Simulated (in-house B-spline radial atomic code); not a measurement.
**Eu⁺ in a hard spherical wall**

What does confinement do to Eu⁺? The free system is solved first, then the same system inside hard walls. More than one configuration is followed.

The numbers are computed with in-house B-spline radial atomic code version 1 (non-relativistic r2SCAN, spin-polarised, spherical fractional occupations, point nucleus, basis-set limit), except any that are marked as measured or tabulated.

## 1. The system

| Item | Value |
| --- | --- |
| element | europium (Z = 63) |
| charge | +1 |
| electrons | 62 |
| configuration | [Xe] 4f7 6s1 |
| Hamiltonian | non-relativistic |
| nucleus | point |

The outer shells:

[Xe] 4f7 6s1
```
[Xe] core
4f [↑ ][↑ ][↑ ][↑ ][↑ ][↑ ][↑ ]
6s [↑ ]
```

Where spins are not typed, each open shell is filled with up spins first.

## 2. The free system

Settings of the run:

```ini
Z = 63
electrons = 62.0
configuration = [Xe] 4f7 6s1
hamiltonian = nr
method = r2scan
spin_polarised = True
```

From the run's result record (rounded, not every field):

```text
{
  "status": "converged",
  "scf [iteration, energy, orbital gradient]": [
    [1, -10426.7925915, 0.119],
    [2, -10426.8035877, 0.0031],
    [3, -10426.8037383, 0.00133],
    [4, -10426.8037633, 0.000622],
    [5, -10426.8037635, 0.000452],
    [6, -10426.8037693, 0.000208],
    [7, -10426.8037705, 2.99e-05],
    [8, -10426.8037706, 3.43e-06],
    [9, -10426.8037706, 4.26e-07]
  ],
  "energy [hartree]": {"total": -10426.8037706, "kinetic": 10423.6595781, "nuclear": -24729.7488041, "coulomb": 4113.01872387, "xc": -233.733268435},
  "orbitals [hartree, bohr; first row names the columns]": [
    ["name", "occ", "eps", "<r>", "<r^2>", "<1/r>", "r_max", "density_at_nucleus", "spin_orbit_zeta"],
    ["1s up", 1.0, -1676.3906, 0.024087, 0.00077567, 62.453, 0.015967, 78230.0, "-"],
    ["1s down", 1.0, -1676.39, 0.024087, 0.00077567, 62.453, 0.015967, 78230.0, "-"],
    ["2s up", 1.0, -266.69304, 0.1026, 0.012351, 14.516, 0.087487, 8440.2, "-"],
    ["2s down", 1.0, -266.69286, 0.1026, 0.012351, 14.516, 0.087487, 8440.4, "-"],
    ["2p up", 3.0, -253.34362, 0.087082, 0.0092002, 14.525, 0.068179, "-", 13.794],
    ["2p down", 3.0, -253.34309, 0.08708, 0.0091997, 14.525, 0.068179, "-", 13.794],
    ["3s up", 1.0, -58.849798, 0.26518, 0.08018, 5.4694, 0.24394, 1781.2, "-"],
    ["3s down", 1.0, -58.712987, 0.26486, 0.079981, 5.4774, 0.24378, 1786.7, "-"],
    ["3p up", 3.0, -52.928795, 0.25515, 0.075293, 5.3986, 0.23133, "-", 2.7863],
    ["3p down", 3.0, -52.802786, 0.25479, 0.075077, 5.4067, 0.23114, "-", 2.7956],
    ["3d up", 5.0, -41.92566, 0.22709, 0.060527, 5.2869, 0.18535, "-", 0.41533],
    ["3d down", 5.0, -41.8334, 0.22668, 0.06029, 5.2946, 0.18516, "-", 0.41677],
    ["4s up", 1.0, -11.853968, 0.60029, 0.40619, 2.3193, 0.55851, 412.33, "-"],
    ["4s down", 1.0, -11.575696, 0.60034, 0.40623, 2.3175, 0.55827, 411.2, "-"],
    ["4p up", 3.0, -9.5379641, 0.61568, 0.43062, 2.2227, 0.56499, "-", 0.60324],
    ["4p down", 3.0, -9.2571729, 0.61585, 0.4309, 2.2208, 0.56472, "-", 0.60151],
    ["4d up", 5.0, -5.4343341, 0.65514, 0.4975, 2.0139, 0.5748, "-", 0.074815],
    ["4d down", 5.0, -5.1503076, 0.6564, 0.50001, 2.0103, 0.57457, "-", 0.074469],
    ["5s up", 1.0, -1.7482382, 1.4612, 2.4009, 0.89587, 1.3075, 67.181, "-"],
    ["5s down", 1.0, -1.629139, 1.5072, 2.5554, 0.8621, 1.3348, 60.516, "-"],
    ["5p up", 3.0, -1.1270009, 1.6468, 3.0819, 0.78923, 1.4298, "-", 0.080539],
    ["5p down", 3.0, -1.0355545, 1.7008, 3.2803, 0.75709, 1.4671, "-", 0.071422],
    ["4f up", 7.0, -0.516909, 0.88771, 1.0384, 1.484, 0.58124, "-", 0.0071001],
    ["6s up", 1.0, -0.31267732, 4.0615, 18.395, 0.3045, 3.6201, 6.9216, "-"]
  ],
  "sum_r [bohr^k]": {"-1": 392.5357, "1": 39.84423, "2": 59.38874},
  "density_at_nucleus [bohr^-3]": 177867.4,
  "spin_density_at_nucleus [bohr^-3]": 9.056283,
  "mass_velocity [hartree]": -1312.167,
  "darwin [hartree]": 937.3189
}
```

Wall time 0.38 s (1 thread, shared host).

Meta-GGA runs start from a PBE run whose iterations are not counted.

## 3. Wall at 6.6 bohr, configuration [Xe] 4f7 6s1

Changes to the settings of step 2:

```diff
@@ -6 +6,2 @@
 spin_polarised = True
+wall_radius = 6.6
```

Result record:

```text
{
  "status": "converged",
  "iterations": 9,
  "energy [hartree]": {"total": -10426.7767052, "kinetic": 10423.8214296, "nuclear": -24731.3316525, "coulomb": 4114.49226571, "xc": -233.75874795},
  "orbitals [hartree, bohr; first row names the columns]": [
    ["name", "occ", "eps", "<r>"],
    ["1s up", 1.0, -1676.366, 0.024087],
    ["1s down", 1.0, -1676.3654, 0.024087],
    ["2s up", 1.0, -266.66886, 0.1026],
    ["2s down", 1.0, -266.66862, 0.1026],
    ["2p up", 3.0, -253.31938, 0.087082],
    ["2p down", 3.0, -253.31879, 0.08708],
    ["3s up", 1.0, -58.825955, 0.26518],
    ["3s down", 1.0, -58.689165, 0.26486],
    ["3p up", 3.0, -52.904944, 0.25515],
    ["3p down", 3.0, -52.778939, 0.25479],
    ["3d up", 5.0, -41.901779, 0.22709],
    ["3d down", 5.0, -41.8095, 0.22668],
    ["4s up", 1.0, -11.83009, 0.60028],
    ["4s down", 1.0, -11.551772, 0.60033],
    ["4p up", 3.0, -9.5140788, 0.61568],
    ["4p down", 3.0, -9.2332268, 0.61584],
    ["4d up", 5.0, -5.4104572, 0.65514],
    ["4d down", 5.0, -5.1263114, 0.65638],
    ["5s up", 1.0, -1.7246065, 1.4621],
    ["5s down", 1.0, -1.60541, 1.5081],
    ["5p up", 3.0, -1.1041638, 1.6509],
    ["5p down", 3.0, -1.0124059, 1.7027],
    ["4f up", 7.0, -0.49330338, 0.88868],
    ["6s up", 1.0, -0.27658261, 3.5841]
  ],
  "sum_r [bohr^k]": {"-1": 392.5608, "1": 39.39315, "2": 55.04777},
  "energy_minus_base [hartree]": 0.027065427
}
```

Wall time 0.19 s (1 thread, shared host).

energy_minus_base is the energy less that of the reference run.

## 4. Wall at 3.25 bohr, configuration [Xe] 4f7 6s1

Changes to the settings of step 3:

```diff
@@ -6,2 +6,2 @@
 spin_polarised = True
-wall_radius = 6.6
+wall_radius = 3.25
```

Result record:

```text
{
  "status": "converged",
  "iterations": 9,
  "energy [hartree]": {"total": -10425.2755164, "kinetic": 10430.1415053, "nuclear": -24757.6325543, "coulomb": 4136.55021096, "xc": -234.334678376},
  "orbitals [hartree, bohr; first row names the columns]": [
    ["name", "occ", "eps", "<r>"],
    ["1s up", 1.0, -1675.961, 0.024087],
    ["1s down", 1.0, -1675.9587, 0.024087],
    ["2s up", 1.0, -266.27895, 0.1026],
    ["2s down", 1.0, -266.27782, 0.1026],
    ["2p up", 3.0, -252.92756, 0.087083],
    ["2p down", 3.0, -252.92596, 0.087082],
    ["3s up", 1.0, -58.448746, 0.2652],
    ["3s down", 1.0, -58.31272, 0.26488],
    ["3p up", 3.0, -52.527299, 0.25516],
    ["3p down", 3.0, -52.401749, 0.25481],
    ["3d up", 5.0, -41.522931, 0.22711],
    ["3d down", 5.0, -41.430597, 0.22671],
    ["4s up", 1.0, -11.465924, 0.60061],
    ["4s down", 1.0, -11.185917, 0.60053],
    ["4p up", 3.0, -9.1507841, 0.61618],
    ["4p down", 3.0, -8.8679612, 0.61616],
    ["4d up", 5.0, -5.0501811, 0.65646],
    ["4d down", 5.0, -4.7633689, 0.65743],
    ["5s up", 1.0, -1.4320798, 1.4514],
    ["5s down", 1.0, -1.3094309, 1.4834],
    ["5p up", 3.0, -0.8038882, 1.5784],
    ["5p down", 3.0, -0.69997923, 1.6031],
    ["4f up", 7.0, -0.14947693, 0.8824],
    ["6s up", 1.0, 0.93805277, 2.0206]
  ],
  "sum_r [bohr^k]": {"-1": 392.9783, "1": 37.2495, "2": 42.77581},
  "energy_minus_base [hartree]": 1.52825418
}
```

Wall time 0.16 s (1 thread, shared host).

## 5. Wall at 1.36 bohr, configuration [Xe] 4f7 6s1

Changes to the settings of step 4:

```diff
@@ -6,2 +6,2 @@
 spin_polarised = True
-wall_radius = 3.25
+wall_radius = 1.36
```

Result record:

```text
{
  "status": "converged",
  "iterations": 8,
  "energy [hartree]": {"total": -10334.705988, "kinetic": 10714.5858202, "nuclear": -25297.0148733, "coulomb": 4493.95325993, "xc": -246.230194773},
  "orbitals [hartree, bohr; first row names the columns]": [
    ["name", "occ", "eps", "<r>"],
    ["1s up", 1.0, -1667.693, 0.024089],
    ["1s down", 1.0, -1667.6735, 0.024089],
    ["2s up", 1.0, -258.60037, 0.10267],
    ["2s down", 1.0, -258.58915, 0.10266],
    ["2p up", 3.0, -245.17411, 0.087148],
    ["2p down", 3.0, -245.16075, 0.087148],
    ["3s up", 1.0, -51.489379, 0.26655],
    ["3s down", 1.0, -51.320608, 0.26616],
    ["3p up", 3.0, -45.530928, 0.25668],
    ["3p down", 3.0, -45.372672, 0.25625],
    ["3d up", 5.0, -34.422399, 0.22888],
    ["3d down", 5.0, -34.301563, 0.22838],
    ["4s up", 1.0, -6.1490601, 0.61609],
    ["4s down", 1.0, -5.7759044, 0.6165],
    ["4p up", 3.0, -3.8675167, 0.63003],
    ["4p down", 3.0, -3.4951276, 0.63084],
    ["4d up", 5.0, 0.22804786, 0.65559],
    ["4d down", 5.0, 0.5952135, 0.65727],
    ["5s up", 1.0, 7.4817617, 0.84507],
    ["5s down", 1.0, 7.6730843, 0.84678],
    ["5p up", 3.0, 8.8882294, 0.83474],
    ["5p down", 3.0, 9.0840177, 0.83578],
    ["4f up", 7.0, 5.4553665, 0.68477],
    ["6s up", 1.0, 26.744817, 0.79977]
  ],
  "sum_r [bohr^k]": {"-1": 401.5399, "1": 29.01024, "2": 20.47167},
  "energy_minus_base [hartree]": 92.0977826
}
```

Wall time 0.19 s (1 thread, shared host).

## 6. Wall at 6.6 bohr, configuration [Kr] 4d9 4f7 5s2 5p6 5f1 6s1

Settings of the run:

```ini
Z = 63
electrons = 62.0
configuration = [Kr] 4d9 4f7 5s2 5p6 5f1 6s1
hamiltonian = nr
method = r2scan
spin_polarised = True
wall_radius = 6.6
```

Result record:

```text
{
  "status": "converged",
  "iterations": 9,
  "energy [hartree]": {"total": -10421.3081997, "kinetic": 10418.7855712, "nuclear": -24690.7972064, "coulomb": 4083.73400384, "xc": -233.030568351},
  "orbitals [hartree, bohr; first row names the columns]": [
    ["name", "occ", "eps", "<r>"],
    ["1s up", 1.0, -1677.0207, 0.024087],
    ["1s down", 1.0, -1677.0198, 0.024087],
    ["2s up", 1.0, -267.32903, 0.10259],
    ["2s down", 1.0, -267.29606, 0.10259],
    ["2p up", 3.0, -253.98403, 0.087076],
    ["2p down", 3.0, -253.95968, 0.08707],
    ["3s up", 1.0, -59.403342, 0.26515],
    ["3s down", 1.0, -59.245586, 0.26476],
    ["3p up", 3.0, -53.486196, 0.2551],
    ["3p down", 3.0, -53.33713, 0.25467],
    ["3d up", 5.0, -42.498287, 0.22699],
    ["3d down", 5.0, -42.374439, 0.22655],
    ["4s up", 1.0, -12.364815, 0.59826],
    ["4s down", 1.0, -11.994565, 0.59881],
    ["4p up", 3.0, -10.043514, 0.61295],
    ["4p down", 3.0, -9.6718756, 0.61385],
    ["4d up", 5.0, -5.926636, 0.64952],
    ["4d down", 4.0, -5.5558034, 0.65241],
    ["4f up", 7.0, -0.94358299, 0.81843],
    ["5s up", 1.0, -1.997037, 1.4196],
    ["5s down", 1.0, -1.8715646, 1.4634],
    ["5p up", 3.0, -1.3445579, 1.5803],
    ["5p down", 3.0, -1.2462163, 1.6257],
    ["5f up", 1.0, 0.096617529, 3.9506],
    ["6s up", 1.0, -0.35385817, 3.4537]
  ],
  "sum_r [bohr^k]": {"-1": 391.9174, "1": 41.47194, "2": 66.77511},
  "energy_minus_base [hartree]": 5.49557083
}
```

Wall time 0.2 s (1 thread, shared host).

[end of part 1 of 2]
